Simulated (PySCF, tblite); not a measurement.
# C₄H₁₀BLiS, a cluster of ions: infrared bands, NMR shifts, interaction energy and electronic excitations, part 4 of 4

tblite 0.8.0 and PySCF 2.14.0. Atoms count from 0, parts from 1. Earlier steps stand in the parts before.

## Step 11: Counterpoise and decomposition: minimum 3 of the search, PBE0-D3(BJ)/def2-SVPD

The job: settings as JSON, then the geometry in Å.

```
{"job": {"kind": "inter", "xc": "PBE0", "basis": "def2-SVPD", "disp": "d3bj"}, "charge": 0, "multiplicity": 1, "parts": [{"atoms": "0-15", "charge": -1, "multiplicity": 1}, {"atoms": "16-16", "charge": 1, "multiplicity": 1}]}
B     -2.280098     0.424134     0.017253
C     -0.818599    -0.178594    -0.355555
C      0.097964    -0.437164     0.828567
C      1.508144    -0.635011     0.286475
C      1.773707     0.549885    -0.626033
S      0.167724     0.950784    -1.426555
H     -2.684488    -0.165518     1.078279
H     -3.084554     0.352701    -0.838927
H     -2.119030     1.668210     0.363301
H     -0.910130    -1.104958    -0.932445
H     -0.242279    -1.307875     1.394388
H      0.090382     0.449271     1.495166
H      2.253240    -0.693275     1.082317
H      1.541898    -1.562701    -0.289482
H      2.091926     1.428238    -0.061739
H      2.507392     0.339018    -1.401050
Li    -2.016233     1.231307     1.907043
```

With the program's defaults for keys left out, this is: PBE0-D3(BJ)/def2-SVPD interaction energy, counterpoise and uncorrected, gas phase.

Log:

```text
part 1, own basis, geometry of the cluster
coarse grid: 13256 points
cycle   1  E = -580.7347286417  dE =  4.318e-01  |g| = 5.022e-01  |ddm| = 5.443e+00
cycle   2  E = -580.6963093040  dE =  3.842e-02  |g| = 6.422e-01  |ddm| = 3.389e+00
cycle   3  E = -580.8317474418  dE = -1.354e-01  |g| = 1.056e-01  |ddm| = 2.180e+00
cycle   4  E = -580.8345319970  dE = -2.785e-03  |g| = 2.865e-02  |ddm| = 2.607e-01
cycle   5  E = -580.8347499144  dE = -2.179e-04  |g| = 5.764e-03  |ddm| = 6.723e-02
cycle   6  E = -580.8347582010  dE = -8.287e-06  |g| = 1.964e-03  |ddm| = 2.300e-02
final grid: 121512 points
cycle   7  E = -580.9004588163  dE = -3.552e-05  |g| = 1.035e-02  |ddm| = 1.435e-01
cycle   8  E = -580.9004282060  dE =  3.061e-05  |g| = 1.483e-02  |ddm| = 4.365e-02
cycle   9  E = -580.9004873409  dE = -5.913e-05  |g| = 6.878e-04  |ddm| = 2.828e-02
cycle  10  E = -580.9004874746  dE = -1.337e-07  |g| = 1.724e-04  |ddm| = 2.560e-03
cycle  11  E = -580.9004874811  dE = -6.462e-09  |g| = 8.150e-05  |ddm| = 5.084e-04
cycle  12  E = -580.9004874828  dE = -1.731e-09  |g| = 2.208e-05  |ddm| = 2.135e-04
cycle  13  E = -580.9004874830  dE = -1.531e-10  |g| = 3.392e-06  |ddm| = 5.987e-05
converged SCF energy = -580.9004874830

part 2, own basis, geometry of the cluster: E = -7.2582414373 (as before)

part 1, own basis, relaxed alone: E = -580.9049579242 (as before)

part 2, own basis, relaxed alone: E = -7.2582414373 (as before)

cluster
final grid: 132360 points
cycle   1  E = -588.3738312854  dE = -4.226e-02  |g| = 2.180e-01  |ddm| = 2.278e+00
cycle   2  E = -588.3743718468  dE = -5.406e-04  |g| = 2.275e-01  |ddm| = 1.745e+00
cycle   3  E = -588.3899741174  dE = -1.560e-02  |g| = 4.120e-02  |ddm| = 7.064e-01
cycle   4  E = -588.3904317721  dE = -4.577e-04  |g| = 9.456e-03  |ddm| = 9.724e-02
cycle   5  E = -588.3904565572  dE = -2.479e-05  |g| = 2.106e-03  |ddm| = 2.879e-02
cycle   6  E = -588.3904577525  dE = -1.195e-06  |g| = 5.164e-04  |ddm| = 6.654e-03
cycle   7  E = -588.3904578178  dE = -6.522e-08  |g| = 1.314e-04  |ddm| = 1.369e-03
cycle   8  E = -588.3904578228  dE = -5.031e-09  |g| = 3.150e-05  |ddm| = 5.312e-04
cycle   9  E = -588.3904578231  dE = -2.801e-10  |g| = 1.514e-05  |ddm| = 1.249e-04
converged SCF energy = -588.3904578231

part 1 in the basis of the cluster
final grid: 132360 points
cycle   1  E = -580.9010155795  dE = -5.632e-04  |g| = 2.200e-03  |ddm| = 1.529e+00
cycle   2  E = -580.9010204353  dE = -4.856e-06  |g| = 1.106e-03  |ddm| = 1.094e-01
cycle   3  E = -580.9010206811  dE = -2.458e-07  |g| = 9.082e-04  |ddm| = 8.011e-03
cycle   4  E = -580.9010209320  dE = -2.509e-07  |g| = 1.872e-04  |ddm| = 3.809e-03
cycle   5  E = -580.9010209422  dE = -1.016e-08  |g| = 1.829e-05  |ddm| = 4.615e-04
cycle   6  E = -580.9010209423  dE = -1.025e-10  |g| = 1.135e-05  |ddm| = 1.132e-04
converged SCF energy = -580.9010209423

part 2 in the basis of the cluster
final grid: 132360 points
cycle   1  E = -7.2586815317  dE = -4.401e-04  |g| = 1.603e-03  |ddm| = 4.765e-01
cycle   2  E = -7.2586819395  dE = -4.078e-07  |g| = 6.677e-05  |ddm| = 2.519e-02
cycle   3  E = -7.2586819403  dE = -7.875e-10  |g| = 2.035e-06  |ddm| = 1.059e-03
converged SCF energy = -7.2586819403

Interaction energy (kcal/mol)
  counterpoise     -146.403
  uncorrected      -147.036
  dispersion part    -1.602
  deformation         2.752
  binding          -143.651

Decomposition of the uncorrected value (kcal/mol)
  electrostatic    -137.947
  Pauli              29.463
  orbital           -36.951
  dispersion         -1.602

Charge of each part in the cluster: -0.971 0.971
```

It took 2.3 min on 1 thread of Intel Xeon at 2.50GHz, shared host; peak memory 0.67 GiB.

In short: -146.4 kcal/mol with counterpoise, basis-set superposition error 0.63.

## Step 12: Shielding tensors: minimum 3 of the search, PBE0/pcSseg-1

Same as in step 11 but for these lines:

```diff
@@ -1,2 +1,2 @@
-{"job": {"kind": "inter", "xc": "PBE0", "basis": "def2-SVPD", "disp": "d3bj"}, "charge": 0, "multiplicity": 1, "parts": [{"atoms": "0-15", "charge": -1, "multiplicity": 1}, {"atoms": "16-16", "charge": 1, "multiplicity": 1}]}
+{"job": {"kind": "nmr", "xc": "PBE0", "basis": "pcSseg-1", "pop": false}, "charge": 0, "multiplicity": 1, "parts": [{"atoms": "0-15", "charge": -1, "multiplicity": 1}, {"atoms": "16-16", "charge": 1, "multiplicity": 1}]}
 B     -2.280098     0.424134     0.017253
```

With the program's defaults for keys left out, this is: GIAO PBE0/pcSseg-1 NMR shielding, non-relativistic, gas phase.

Log:

```text
coarse grid: 14328 points
cycle   1  E = -588.4802707734  dE =  6.200e-01  |g| = 4.265e-01  |ddm| = 3.589e+00
cycle   2  E = -588.4773640182  dE =  2.907e-03  |g| = 4.587e-01  |ddm| = 1.189e+00
cycle   3  E = -588.5436166462  dE = -6.625e-02  |g| = 8.503e-02  |ddm| = 6.163e-01
cycle   4  E = -588.5453423635  dE = -1.726e-03  |g| = 2.624e-02  |ddm| = 1.221e-01
cycle   5  E = -588.5455148692  dE = -1.725e-04  |g| = 4.221e-03  |ddm| = 2.637e-02
cycle   6  E = -588.5455186163  dE = -3.747e-06  |g| = 1.455e-03  |ddm| = 6.245e-03
final grid: 132360 points
cycle   7  E = -588.5857799421  dE = -6.803e-05  |g| = 1.071e-02  |ddm| = 4.443e-02
cycle   8  E = -588.5857537402  dE =  2.620e-05  |g| = 1.475e-02  |ddm| = 2.465e-02
cycle   9  E = -588.5858103224  dE = -5.658e-05  |g| = 9.083e-04  |ddm| = 1.561e-02
cycle  10  E = -588.5858105444  dE = -2.220e-07  |g| = 2.228e-04  |ddm| = 1.420e-03
cycle  11  E = -588.5858105555  dE = -1.114e-08  |g| = 8.852e-05  |ddm| = 2.557e-04
cycle  12  E = -588.5858105574  dE = -1.868e-09  |g| = 2.875e-05  |ddm| = 1.256e-04
cycle  13  E = -588.5858105577  dE = -2.465e-10  |g| = 4.150e-06  |ddm| = 3.884e-05
converged SCF energy = -588.5858105577

GIAO shielding tensors (ppm)
atom      isotropic    diamagn.    paramagn.     s11        s22        s33       span
  0 B      120.990     184.670     -63.681    109.139    124.568    129.262     20.123
  1 C      145.183     248.792    -103.608    111.036    158.900    165.614     54.578
  2 C      134.024     250.054    -116.030    101.438    141.790    158.844     57.405
  3 C      150.682     247.023     -96.341    125.587    155.455    171.002     45.415
  4 C      148.786     250.314    -101.528    111.689    165.058    169.611     57.921
  5 S      464.958    1055.835    -590.876    260.819    392.448    741.608    480.788
  6 H       30.447      29.002       1.445     26.374     29.581     35.385      9.011
  7 H       29.370      28.193       1.177     26.796     27.443     33.871      7.075
  8 H       31.223      29.534       1.690     27.522     31.216     34.931      7.410
  9 H       28.787      31.494      -2.707     24.064     26.797     35.500     11.436
 10 H       29.309      31.401      -2.092     25.061     27.527     35.338     10.277
 11 H       31.455      33.052      -1.597     26.872     31.113     36.379      9.507
 12 H       29.678      29.458       0.220     24.764     27.006     37.263     12.499
 13 H       29.989      30.358      -0.368     25.426     27.383     37.158     11.733
 14 H       28.822      30.487      -1.664     23.081     26.798     36.589     13.509
 15 H       28.770      29.476      -0.706     23.164     26.335     36.811     13.647
 16 Li      89.171     100.570     -11.399     82.499     87.297     97.717     15.218
```

Wall time 59 s (1 thread of Intel Xeon at 2.50GHz, shared host); peak memory 0.81 GiB.

In short: δ C2 52.9, C1 41.7, C4 38.1, C3 36.2, H15 2.95, H9 2.93 ppm.

## Step 13: Side by side

Energies in kcal/mol, with wall time:

```tsv
run	counterpoise	BSSE	electrostatic	Pauli	orbital	dispersion	time
PBE0-D3(BJ)/def2-SVPD	-157.8	0.70	-143.9	26.29	-39.18	-1.74	3 min
minimum 2 of the search, PBE0-D3(BJ)/def2-SVPD	-146.4	0.60	-137.2	27.46	-36.00	-1.35	2.5 min
minimum 3 of the search, PBE0-D3(BJ)/def2-SVPD	-146.4	0.63	-137.9	29.46	-36.95	-1.60	2.3 min
```

## Step 14: Comparing the runs: electronic excitations

Excitations and ground-state properties, with basis size and wall time:

```tsv
run	lowest singlet (eV)	brightest (eV)	f	gap (eV)	α (Å³)	μ (D)	functions	time
B3LYP/def2-SVP	4.43	5.75	0.040	5.20	12.15	4.66	147	93 s
KT3/cc-pVDZ in acetonitrile	4.64	4.64	0.046	4.58	17.62	5.76	152	78 s
```

## Step 15: What came out

This closing draws on all 4 parts.

| quantity | value |
| --- | --- |
| binding energy (GFN2-xTB) | -160.4 kcal/mol (rough: tight binding is poor for bare ions) |
| strongest single infrared mode (GFN2-xTB) | 1097 cm⁻¹ |
| 13C shifts against TMS (PBE0/pcSseg-1) | 48.9, 47.9, 39.4, 37.2 ppm |
| 1H shifts against TMS (PBE0/pcSseg-1) | 3.06, 2.89, 2.82, 2.52, 2.15, 2.01, 1.91, 1.71, 1.23, -0.09 ppm |
| 11B shifts against BF3·OEt2 (PBE0/pcSseg-1) | -26.1 ppm |
| 33S shifts against CS2 (PBE0/pcSseg-1) | -10 ppm |
| shieldings of Li (PBE0/pcSseg-1) | Li16 89.9 ppm |
| largest proton shift on binding | H6, +1.10 ppm |
| interaction energy, counterpoise (PBE0-D3(BJ)/def2-SVPD) | -157.8 kcal/mol |
| superposition error | 0.70 kcal/mol |
| binding energy (with deformation) | -154.9 kcal/mol |
| ΔG of binding, 298 K, 1 atm (xTB thermal terms) | -145.5 kcal/mol |
| lowest singlet (B3LYP/def2-SVP) | 4.43 eV (280 nm), f = 0.036 |
| brightest single state of those computed | state 4, 5.75 eV, f = 0.040 |
| lowest triplet | 4.31 eV |
| range of the interaction energy over the runs of this table | -157.8 to -146.4 kcal/mol |
| range of the lowest singlet | 4.43 to 4.64 eV |

On relaxing, metal atoms bound new neighbours (S5–Li16, H8–Li16). In the structure that the search hands on, at its xTB geometry, the leading contact, judged by the atoms' radii, is H8···Li16 (bond, 1.55 Å). Further contacts there: B0···Li16 (bond, 2.22 Å), S5···Li16 (bond, 2.46 Å). No mode is imaginary at GFN2-xTB; the softest lies at 86 cm⁻¹. At PBE0/pcSseg-1: Shielding is most anisotropic at S5 (span 487 ppm, paramagnetic term -544 ppm). On binding (GIAO PBE0/pcSseg-1 NMR shielding, non-relativistic, gas phase), H6 moves most among the protons, 1.10 ppm downfield. With harmonic xTB thermal terms the free energy of binding in the gas phase is about -145.5 kcal/mol; soft modes make that rough. The geometry is that of tight binding, not a minimum at this level, so the binding values are rough. The interaction energy runs from -157.8 (PBE0-D3(BJ)/def2-SVPD) to -146.4 kcal/mol (minimum 3 of the search, PBE0-D3(BJ)/def2-SVPD). The lowest singlet runs from 4.43 eV (B3LYP/def2-SVP) to 4.64 eV (KT3/cc-pVDZ in acetonitrile), while the orbital gap spans 4.58 to 5.20 eV. The lowest state need not be the same one in every run. The runs solved for a few states only, so the brightest column depends on that window.
